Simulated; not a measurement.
# BTe (GaSe-type monolayer type, one sheet): from bands to localised orbitals, part 2 of 4

Where do the localised orbitals of BTe (GaSe-type monolayer type, one sheet) sit, how far are they spread, and how do the settings change that? Plan: PBE, anion s p, 6×6×1; PBE, anion s p, 12×12×1; PBE, anion p, 6×6×1; PBE, all s p, disentangled, 6×6×1; r2SCAN, anion s p, 6×6×1; r2SCAN, anion p, 6×6×1; PBE with spin-orbit coupling, anion s p, 6×6×1; PBE with spin-orbit coupling, all s p, disentangled, 6×6×1 (level, trial orbitals, Wannier mesh).

Plane waves, PAW; one sheet in a cell with vacuum, so ε is a mean over the cell's height; no spin-orbit coupling unless a run is so named. The steps go on from the part before.

### Step 4. PBE, anion p, 6×6×1

input.yaml reads:

```yaml
crystal:
  lattice:
    - [3.5560515855, 0.0, 0.0]
    - [-1.7780257928, 3.0796310102, 0.0]
    - [0.0, 0.0, 30.880528004]
  atoms:
    - { symbol: B, position: [0.3333333333, 0.6666666667, 0.3839327285] }
    - { symbol: B, position: [0.3333333333, 0.6666666667, 0.3284903233] }
    - { symbol: Te, position: [0.6666666667, 0.3333333333, 0.4178652488] }
    - { symbol: Te, position: [0.6666666667, 0.3333333333, 0.294557803] }
  periodic: [true, true, false]
kpoints:
  mp_grid: { grid: [6, 6, 1] }
  band_path:
    path:
      - [0, 0, 0]
      - [0.5, 0, 0]
      - [0.3333333333333, 0.3333333333333, 0]
      - [0, 0, 0]
    npoints: 10
hamiltonian:
  xc: pbe
scf:
  occupations: { method: fixed }
  n_extra_bands: 6
output:
  forces: false
  stress: false
  eigenvalues: true
  wannier:
    kmesh: [6, 6, 1]
    projections: [{ species: Te, l: p, shell: 5 }]
    minimise: true
    write_hr: true
    conv_tol: 1.0e-08
    max_iter: 3000
  write_density: true
  write_potential: true
  elf: true
  volumetric_format: npy
```

The log of the run:

```text
scf.n_extra_bands = 6 over 19 filled bands (N_el = 38.0): the run solves 25 bands
Engine: dft, x86_64-unknown-linux-gnu
Pseudopotentials: kind: paw
Pseudopotential: B, paw, valence charge 3, recommended cutoff 420 eV (normal), B.paw
Pseudopotential: Te, paw, valence charge 16, recommended cutoff 420 eV (normal), Te.paw
Functional definition: PBE
  parameter kappa = 0.804
  parameter beta = 0.06672455060314922
  exchange = pbe_x(kappa = kappa, mu = beta*pi^2/3)
  correlation = pbe_c(beta = beta)
Crystal: 4 atoms, lattice volume = 338.183 Å³
Basis set: ecut = 420 eV, 6529 PW (Γ)
Bands: 25, of which v1, the nominal top of the filled ones, is band 19 counted from 1 (18 counted from 0)
Symmetry: 12 space group operations
Space group: P-6m2 (ITA 187), of the structure as read, at distance tolerance 7.0e-5 Å
k-points: 7 of 36 (time reversal used)
Non-local potential: B, projectors of the file, l = 0: 2, l = 1: 2, l = 2: 1
Non-local potential: Te, projectors of the file, l = 0: 2, l = 1: 2, l = 2: 2, l = 3: 2
PAW form: soft (Blöchl's): semilocal exchange-correlation on the pseudo side does not see the compensation charge
PAW one-centre angular grid: B, 110 points (default); XC on 64 Gauss nodes
PAW one-centre angular grid: Te, 590 points (default); XC on 64 Gauss nodes
Initial density: superposition of atomic densities (neutral atoms: chi_scale 0, normalization atom), corrected by the library's trained network
Initial wavefunctions: pseudopotential atomic-orbital guess
Functional: x = pbe(κ = 0.804, μ = 0.2195149727645171), c = pbe(β = 0.06672455060314922)
SCF iter   1: F=—  HF=-14270.922492 eV  |F-HF|=—  |Δ(HF+E_count)|=         —  Δρ=1.42e-3  dr2=2.17e-2  ethr=1.77e-3  ⟨swp⟩=7.7  Hψ=870  notcnv=0  defer=27
preconditioner: auto → Resta (q_TF=auto, 1.895 Å⁻¹)  ε∞=1.8  [insulator: Δε(μ)=1.572 eV  Ē_g=9.774 eV  n_scr=18 (ndim 8)  ℏωp=8.6 eV  f_vac=0.734  ε∞_Penn≈1.8  vacuum switching on, ρ_ref=6.9e-3 e/Å³]
SCF iter   2: F=—  HF=-14270.918696 eV  |F-HF|=—  |Δ(HF+E_count)|=   3.80e-3  Δρ=8.21e-4  dr2=8.28e-3  ethr=5.71e-5  ⟨swp⟩=4.9  Hψ=494  notcnv=0  defer=27
SCF iter   3: F=—  HF=-14270.917546 eV  |F-HF|=—  |Δ(HF+E_count)|=   1.15e-3  Δρ=3.99e-4  dr2=6.46e-4  ethr=2.18e-5  ⟨swp⟩=3.6  Hψ=237  notcnv=0  defer=27
SCF iter   4: F=—  HF=-14270.918005 eV  |F-HF|=—  |Δ(HF+E_count)|=   4.59e-4  Δρ=1.30e-4  dr2=4.61e-5  ethr=1.70e-6  ⟨swp⟩=3.1  Hψ=354  notcnv=0  defer=27
SCF iter   5: F=—  HF=-14270.918263 eV  |F-HF|=—  |Δ(HF+E_count)|=   2.58e-4  Δρ=4.44e-5  dr2=6.70e-6  ethr=1.21e-7  ⟨swp⟩=3.0  Hψ=354  notcnv=0  defer=28
SCF iter   6: F=—  HF=-14270.918263 eV  |F-HF|=—  |Δ(HF+E_count)|=   2.93e-7  Δρ=1.01e-5  dr2=3.20e-7  ethr=1.76e-8  ⟨swp⟩=3.0  Hψ=329  notcnv=0  defer=28
SCF iter   7: F=-14270.918263 eV  HF=-14270.918263 eV  |F-HF|=1.49e-9  |Δ(HF+E_count)|=   4.85e-8  Δρ=2.46e-6  dr2=2.50e-8  ethr=2.63e-10  ⟨swp⟩=19.3  Hψ=1156  notcnv=0
SCF 1 converged in 7 iterations: F = -14270.918263 eV  dr2 = 2.50e-8
NSCF: frozen V_eff on 31 k-points, pencils in batches of 32, up to order 112
NSCF: frozen V_eff on 10 k-points, pencils in batches of 32, up to order 100
the Wannier pass solved 10 of the 36 points of its mesh, and has the states at the others by symmetry: states obtained by the crystal's operations at points that were solved too leave a residual of 5.65e-13 eV (read by the count's bands and the next), within 8.33e-6 eV
WARN: The output density's exchange-correlation potential varies sharply where the density is thin. Do not read a vacuum level from v_tot or v_xc, or from such a field of the output density. On a cell that repeats whose density bears no net charge and no dipole along the vacuum's axis use v_es (v_loc + v_h of the components); under efield.dipole_correction with no amplitude use v_es + v_field, which holds any external_charges[].barrier, or the levels of the report's work_function block, which leave it out; under a non-zero efield.amplitude the vacuum is tilted and has no level; on a cell that repeats and bears such a dipole with no correction it is tilted too, and efield.dipole_correction with no amplitude gives each side of its ramp a level where efield: is served; in a cell that repeats whose density bears a net charge (total_charge, or a fill off its count) it is curved and has none; of a slab under crystal.periodic whose density bears no net charge use v_es, which has a level on each side, short of where the two are joined; of another it falls or rises all the way out and has none; of a slab beside external_charges read slab_vacuum_level instead, which it has where they leave it neutral. The grid or the basis barely resolves most such structure, and the values can differ between equally converged runs; as a rule a tighter scf.convergence.dr2_threshold does not remove it. Where the density itself ripples (under the LDA too) a higher basis.ecutwfc lessens it. The files hold the spikes' plane waves up to the density's cutoff. Files: v_tot_of_output_density and the like, and their columns of v_z.tsv (output.write_potential); v_xc_of_output_density and the like, and their columns of v_comp_z.tsv (output.write_potential_components). Measured: with its Gaussian average of σ = 0.25 Å subtracted twice, the exchange-correlation potential is over 0.1 eV at 840 of the grid points where the equally averaged density (valence and model cores) is under 1e-3 e/Å³, and 1.63 eV at the most among them, at an averaged density of 1.5e-4 e/Å³. The input density's (outcome.potential() and, of a run that writes arrays, v_tot and v_xc) is over 0.1 eV, so measured, at 850 points of its own thin density, 1.62 eV at the most. See output.write_potential in the manual, Limitations
SCF converged after 7 iterations
Free energy (F): -14270.918263 eV
Harris-Foulkes:  -14270.918263 eV  (|F-HF|=1.49e-9)
Internal energy: -14270.918263 eV  (E = F + TS)
E sigma→0 (E₀):  -14270.918263 eV
Fermi energy:    -4.648073 eV
--- Per-component energies (eV) ---
  E_band       = -1020.227652
  E_kinetic    = 453.545881
  E_local      = -69278.736304  (includes V_loc(G=0)·N_el)
  E_nonlocal   = -595.882050
  E_hartree    = 34725.122713
  E_xc         = -311.146536
  E_vxc        = -282.387806  (∫ρ·V_xc dr)
  E_paw        = -9482.932694  (= ΣΔE_a)
  E_vpaw       = -766.998433  (= ΣTr[D̂ρ^β])
  E_aug_tail   = -0.000362  (compensation charges beyond the density's cutoff)
  E_ewald      = 30219.111089
  E_smearing   = -0.000000  (= −TS)
  E_closure    = -0.000000  (closes the sum)
  Σ components = -14270.918263   (vs F -14270.918263, Δ=0.00e0)
--- Band table (eV; the first three rows and the last of 7) ---
  k-point 0: bands = ["-41.7151", "-41.7151", "-41.7150", "-41.7150", "-41.6109", "-41.6109", "-41.6100", "-41.6100", "-41.5929", "-41.5892", "-18.7178", "-17.9957", "-11.9417", "-8.2078", "-5.9773", "-5.9773", "-5.6014", "-4.6481", "-4.6481", "-2.2875", "-1.8616 (-1.8616°)", "-1.8616 (-1.8616°)", "-1.5200 (-1.5200°)", "-0.4854", "-0.4753"]
  k-point 1: bands = ["-41.7152", "-41.7151", "-41.7101", "-41.7100", "-41.6128", "-41.6118", "-41.6115", "-41.6105", "-41.5901", "-41.5864", "-18.3439", "-17.6265", "-11.7359", "-8.1158", "-8.0528", "-6.8283", "-6.6451", "-5.6479", "-5.3699", "-2.7312", "-1.3079 (-1.3079°)", "-1.1248 (-1.1248°)", "-0.6758 (-0.6758°)", "-0.1780", "-0.0076"]
  k-point 2: bands = ["-41.7158", "-41.7156", "-41.7001", "-41.7000", "-41.6167", "-41.6155", "-41.6125", "-41.6115", "-41.5843", "-41.5805", "-17.3032", "-16.6172", "-12.1274", "-10.3768", "-9.7402", "-7.5575", "-6.8149", "-6.5133", "-6.3450", "-3.0995", "-2.3470", "-0.9318", "-0.4737", "0.4952", "1.1549"]
  k-point 6: bands = ["-41.7057", "-41.7056", "-41.7025", "-41.7024", "-41.6165", "-41.6164", "-41.6153", "-41.6152", "-41.5805", "-41.5767", "-15.8571", "-15.3394", "-13.3431", "-11.6429", "-10.4535", "-9.4196", "-8.2552", "-7.7675", "-5.8023", "-3.0774", "-0.9114", "-0.1245", "0.4002", "0.5325", "3.1489"]
  ° read free of the cell's end (the report's vacuum.weakly_bound_levels)
Wannier search: line search 1 of at most 3000: gauge-dependent spread (as the search counts it) 1.2781939 Å², largest recent change 4.3e-1 Å² and fall left 1.4e-3 Å² against conv_tol 1.0e-8 Å², 0 stops escaped
```

It took 43 s on 1 × NVIDIA H100 80GB HBM3 with 2 threads of AMD EPYC 7R13 (Zen 3), shared host; peak host memory 1.2 GiB.

wannier.win names the bands that the functions span: combinations of 13-19 (counted from 1; 19 are filled). Combinations are drawn from entangled bands, so such a model needn't follow any one band.

The head of wannier.spreads.toml:

```toml
omega_i_ang2 = 17.590933399692304
omega_d_ang2 = 0.019508619042444518
omega_od_ang2 = 1.1625776952973335
omega_total_ang2 = 18.77301971403208
least_projectability = 0.4500129968136706
b_vectors_match_mmn = true
n_iter = 33
converged = true
rejected_fitted_steps = 2
```

The functions (centres in Å, on-site energies from the top of the filled bands):

```
n      x      y       z  spread (Å²)  on-site (eV)  nearest atoms  distance (Å)
1  2.147  1.239  12.651        3.129        -3.903            Te3          0.50
2  1.409  1.239  12.651        3.129        -3.903            Te3          0.50
3  1.778  0.601  12.651        3.129        -3.903            Te3          0.50
4  2.147  1.239   9.349        3.129        -3.903            Te4          0.50
5  1.409  1.239   9.349        3.129        -3.903            Te4          0.50
6  1.778  0.601   9.349        3.129        -3.903            Te4          0.50
```

The largest hoppings ⟨m, 0|H|n, R⟩, one of each Hermitian pair (signs follow the phases of the functions):

```
m  n      R  distance (Å)  t (eV)
4  5  1 0 0          2.82   0.850
2  3  0 1 0          2.82  -0.850
5  6  0 1 0          2.82  -0.850
1  2  1 0 0          2.82  -0.850
1  3  1 1 0          2.82  -0.850
4  6  1 1 0          2.82   0.850
2  5  0 0 0          3.30  -0.611
1  4  0 0 0          3.30   0.611
```

Interpolated bands at the corners of the path, eV from the top of the filled bands:

```
point     e1     e2     e3     e4     e5     e6
    Γ  -6.48  -3.56  -1.33  -1.33   0.00   0.00
    M  -8.05  -7.30  -3.46  -3.26  -2.07  -1.58
    K  -8.44  -6.99  -5.81  -4.77  -3.12  -1.15
    Γ  -6.48  -3.56  -1.33  -1.33   0.00   0.00
```

Along the path each interpolated band stays within 1.47, 0.38, 0.79, 0.37, 0.69, 0.05 eV of the nearest computed level, from the lowest band up.

Misses of an eV or more mean that the model does not follow those bands.

### Step 5. PBE, all s p, disentangled, 6×6×1

input.yaml: that of step 4 with these lines changed.

```diff
@@ -24,3 +24,3 @@
   occupations: { method: fixed }
-  n_extra_bands: 6
+  n_extra_bands: 16
 output:
@@ -31,3 +31,7 @@
     kmesh: [6, 6, 1]
-    projections: [{ species: Te, l: p, shell: 5 }]
+    projections:
+      - { species: Te, l: s, shell: 5 }
+      - { species: Te, l: p, shell: 5 }
+      - { species: B, l: s, shell: 2 }
+      - { species: B, l: p, shell: 2 }
     minimise: true
@@ -36,5 +40,2 @@
     max_iter: 3000
-  write_density: true
-  write_potential: true
-  elf: true
-  volumetric_format: npy
+    disentanglement: { window: [-30.65, 12.9], frozen_window: [-12.65, -1.6] }
```

The log of the run:

```text
scf.n_extra_bands = 16 over 19 filled bands (N_el = 38.0): the run solves 35 bands
[... 9 set-up lines as earlier in the session ...]
Crystal: 4 atoms, lattice volume = 338.183 Å³
Basis set: ecut = 420 eV, 6529 PW (Γ)
Bands: 35, of which v1, the nominal top of the filled ones, is band 19 counted from 1 (18 counted from 0)
[... 2 set-up lines as earlier in the session ...]
k-points: 7 of 36 (time reversal used)
[... 8 set-up lines as earlier in the session ...]
SCF iter   1: F=—  HF=-14270.922554 eV  |F-HF|=—  |Δ(HF+E_count)|=         —  Δρ=1.44e-3  dr2=2.26e-2  ethr=1.77e-3  ⟨swp⟩=7.4  Hψ=1062  notcnv=0  defer=98
preconditioner: auto → Resta (q_TF=auto, 1.895 Å⁻¹)  ε∞=1.5  [insulator: Δε(μ)=1.572 eV  Ē_g=12.414 eV  n_scr=18 (ndim 8)  ℏωp=8.6 eV  f_vac=0.734  ε∞_Penn≈1.5  vacuum switching on, ρ_ref=1.1e-2 e/Å³]
SCF iter   2: F=—  HF=-14270.919935 eV  |F-HF|=—  |Δ(HF+E_count)|=   2.62e-3  Δρ=1.00e-3  dr2=1.49e-2  ethr=5.94e-5  ⟨swp⟩=5.0  Hψ=573  notcnv=0  defer=97
SCF iter   3: F=—  HF=-14270.917446 eV  |F-HF|=—  |Δ(HF+E_count)|=   2.49e-3  Δρ=4.26e-4  dr2=6.87e-4  ethr=3.93e-5  ⟨swp⟩=3.3  Hψ=240  notcnv=0  defer=97
SCF iter   4: F=—  HF=-14270.918030 eV  |F-HF|=—  |Δ(HF+E_count)|=   5.84e-4  Δρ=1.64e-4  dr2=8.20e-5  ethr=1.81e-6  ⟨swp⟩=3.0  Hψ=361  notcnv=0  defer=97
SCF iter   5: F=—  HF=-14270.918255 eV  |F-HF|=—  |Δ(HF+E_count)|=   2.25e-4  Δρ=4.45e-5  dr2=4.25e-6  ethr=2.16e-7  ⟨swp⟩=3.0  Hψ=424  notcnv=0  defer=97
SCF iter   6: F=—  HF=-14270.918263 eV  |F-HF|=—  |Δ(HF+E_count)|=   8.56e-6  Δρ=8.58e-6  dr2=1.90e-7  ethr=1.12e-8  ⟨swp⟩=4.1  Hψ=405  notcnv=0  defer=97
SCF iter   7: F=-14270.918263 eV  HF=-14270.918263 eV  |F-HF|=2.04e-9  |Δ(HF+E_count)|=   3.04e-7  Δρ=2.50e-6  dr2=2.85e-8  ethr=2.63e-10  ⟨swp⟩=24.3  Hψ=2465  notcnv=0
SCF 1 converged in 7 iterations: F = -14270.918263 eV  dr2 = 2.85e-8
NSCF: frozen V_eff on 31 k-points, pencils in batches of 32, up to order 156
NSCF: frozen V_eff on 10 k-points
the Wannier pass solved 10 of the 36 points of its mesh, and has the states at the others by symmetry: states obtained by the crystal's operations at points that were solved too leave a residual of 7.17e-13 eV (read by the count's bands and the next), within 8.33e-6 eV
NSCF: frozen V_eff on 10 k-points
the Wannier pass solved 10 of the 36 points of its mesh, and has the states at the others by symmetry: states obtained by the crystal's operations at points that were solved too leave a residual of 6.31e-13 eV (read by the count's bands and the next), within 8.33e-6 eV
NSCF: frozen V_eff on 10 k-points
the Wannier pass solved 10 of the 36 points of its mesh, and has the states at the others by symmetry: states obtained by the crystal's operations at points that were solved too leave a residual of 1.01e-12 eV (read by the count's bands and the next), within 8.33e-6 eV
SCF converged after 7 iterations
Free energy (F): -14270.918263 eV
Harris-Foulkes:  -14270.918263 eV  (|F-HF|=2.04e-9)
Internal energy: -14270.918263 eV  (E = F + TS)
E sigma→0 (E₀):  -14270.918263 eV
Fermi energy:    -4.648031 eV
--- Per-component energies (eV) ---
  E_band       = -1020.224912
  E_kinetic    = 453.546309
  E_local      = -69278.737167  (includes V_loc(G=0)·N_el)
  E_nonlocal   = -595.882083
  E_hartree    = 34725.123172
  E_xc         = -311.146611
  E_vxc        = -282.387902  (∫ρ·V_xc dr)
  E_paw        = -9482.932610  (= ΣΔE_a)
  E_vpaw       = -766.998020  (= ΣTr[D̂ρ^β])
  E_aug_tail   = -0.000362  (compensation charges beyond the density's cutoff)
  E_ewald      = 30219.111089
  E_smearing   = -0.000000  (= −TS)
  E_closure    = -0.000000  (closes the sum)
  Σ components = -14270.918263   (vs F -14270.918263, Δ=0.00e0)
--- Band table (eV; the first three rows and the last of 7) ---
  k-point 0: bands = ["-41.7150", "-41.7150", "-41.7148", "-41.7148", "-41.6108", "-41.6108", "-41.6099", "-41.6099", "-41.5928", "-41.5891", "-18.7177", "-17.9957", "-11.9417", "-8.2077", "-5.9772", "-5.9772", "-5.6014", "-4.6480", "-4.6480", "-2.2875", "-1.8615 (-1.8615°)", "-1.8615 (-1.8615°)", "-1.5200 (-1.5200°)", "-0.4853 (-0.4914°)", "-0.4752 (-0.4810°)", "-0.1194 (-0.1194°)", "-0.1194 (-0.1194°)", "0.7139", "0.7270", "2.2681", "2.2717", "3.8643", "4.2957", "4.3381", "4.5727"]
  k-point 1: bands = ["-41.7151", "-41.7150", "-41.7100", "-41.7099", "-41.6127", "-41.6117", "-41.6114", "-41.6104", "-41.5900", "-41.5863", "-18.3438", "-17.6264", "-11.7359", "-8.1157", "-8.0528", "-6.8282", "-6.6451", "-5.6478", "-5.3699", "-2.7312", "-1.3079 (-1.3079°)", "-1.1247 (-1.1247°)", "-0.6757 (-0.6758°)", "-0.1779 (-0.1811°)", "-0.0075 (-0.0133°)", "0.9130", "0.9298", "1.1202", "1.2275", "2.4357", "2.6993", "3.3491", "4.1867", "4.5886", "4.8080"]
  k-point 2: bands = ["-41.7156", "-41.7155", "-41.6999", "-41.6999", "-41.6166", "-41.6154", "-41.6124", "-41.6114", "-41.5842", "-41.5804", "-17.3031", "-16.6172", "-12.1273", "-10.3768", "-9.7401", "-7.5575", "-6.8149", "-6.5132", "-6.3449", "-3.0994", "-2.3470", "-0.9318", "-0.4737", "0.4952 (0.4952°)", "1.1550 (1.1523°)", "1.3141 (1.3086°)", "2.2032", "2.2994", "2.4470", "3.3196", "3.9280", "4.0495", "4.5215", "4.8544", "5.6095"]
  k-point 6: bands = ["-41.7056", "-41.7055", "-41.7024", "-41.7023", "-41.6164", "-41.6163", "-41.6152", "-41.6151", "-41.5804", "-41.5766", "-15.8570", "-15.3393", "-13.3430", "-11.6429", "-10.4535", "-9.4195", "-8.2552", "-7.7675", "-5.8023", "-3.0774", "-0.9114", "-0.1245", "0.4002", "0.5325", "3.1490", "3.2070", "3.7916 (3.7916°)", "3.8424 (3.8424°)", "3.8679 (3.8679°)", "4.0568 (4.0567°)", "4.5584 (4.5565°)", "4.5804 (4.5786°)", "4.8987 (4.8927°)", "5.2989", "5.3676"]
  ° read free of the cell's end (the report's vacuum.weakly_bound_levels)
Wannier search: line search 1 of at most 3000: gauge-dependent spread (as the search counts it) 9.0743571 Å², largest recent change 3.3e0 Å² and fall left 1.8e-2 Å² against conv_tol 1.0e-8 Å², 0 stops escaped
```

Wall time 54 s (1 × NVIDIA H100 80GB HBM3 with 2 threads of AMD EPYC 7R13 (Zen 3), shared host); peak host memory 1.2 GiB.

The windows are typed on the program's own energy scale, on which the last band filled by count tops at -4.65 eV.

The head of wannier.spreads.toml:

```toml
omega_i_ang2 = 20.529793773392612
omega_d_ang2 = 0.08413455907251395
omega_od_ang2 = 3.2969621537761498
omega_total_ang2 = 23.910890486241275
least_projectability = 0.6431828896509548
b_vectors_match_mmn = true
n_iter = 33
converged = true
rejected_fitted_steps = 1
dis_converged = true
dis_n_iter = 235
dis_n_moved = 0
dis_level_miss = 0.011213546075367675
```

The functions (centres in Å, on-site energies from the top of the filled bands):

```
 n       x      y       z  spread (Å²)  on-site (eV)  nearest atoms  distance (Å)
 1   1.778  1.027  12.297        1.644        -2.443            Te3          0.61
 2   1.778  1.027   9.703        1.644        -2.443            Te4          0.61
 3   2.391  0.673  13.274        1.593        -1.837            Te3          0.80
 4   1.165  0.673  13.274        1.593        -1.837            Te3          0.80
 5   1.778  1.735  13.274        1.593        -1.837            Te3          0.80
 6   2.391  0.673   8.726        1.593        -1.837            Te4          0.80
 7   1.165  0.673   8.726        1.593        -1.837            Te4          0.80
 8   1.778  1.735   8.726        1.593        -1.837            Te4          0.80
 9  -0.482  2.331  11.795        1.368         0.134             B1          0.56
10  -0.482  2.331  10.205        1.368         0.134             B2          0.56
11   0.000  2.053  12.497        1.429        -0.136             B1          0.64
12   0.482  2.331  11.795        1.368         0.134             B1          0.56
13   0.000  1.497  11.795        1.368         0.134             B1          0.56
14   0.000  2.053   9.503        1.429        -0.136             B2          0.64
15   0.482  2.331  10.205        1.368         0.134             B2          0.56
16   0.000  1.497  10.205        1.368         0.134             B2          0.56
```

The largest hoppings ⟨m, 0|H|n, R⟩, one of each Hermitian pair (signs follow the phases of the functions):

```
 m   n      R  distance (Å)  t (eV)
12  15  0 0 0          1.59  -2.997
13  16  0 0 0          1.59  -2.997
 9  10  0 0 0          1.59  -2.997
 4   5  0 0 0          1.23   2.535
 7   8  0 0 0          1.23   2.535
 6   7  0 0 0          1.23  -2.535
 3   4  0 0 0          1.23   2.535
 6   8  0 0 0          1.23   2.535
```

Interpolated bands at the corners of the path, eV from the top of the filled bands (the lowest 8 left out):

```
point     e9   e10   e11   e12   e13   e14   e15    e16
    Γ   0.00  2.36  2.79  2.79  3.13  4.63  4.63   9.43
    M  -1.58  1.55  1.79  3.44  4.40  5.47  7.48  10.70
    K  -1.15  1.57  4.11  5.05  5.34  5.95  8.21   9.72
    Γ   0.00  2.36  2.79  2.79  3.13  4.63  4.63   9.43
```

Along the path each interpolated band stays within 0.31, 0.23, 0.01, 0.02, 0.03, 0.05, 0.05, 0.03, 0.02, 0.05, 0.37, 0.31 and so on, 1.15 at most for the rest, eV of the nearest computed level, from the lowest band up; bands outside the frozen window needn't match, and between the mesh's points a coarse mesh lets the others stray too.

Misses of an eV or more mean that the model does not follow those bands.

[end of part 2 of 4]
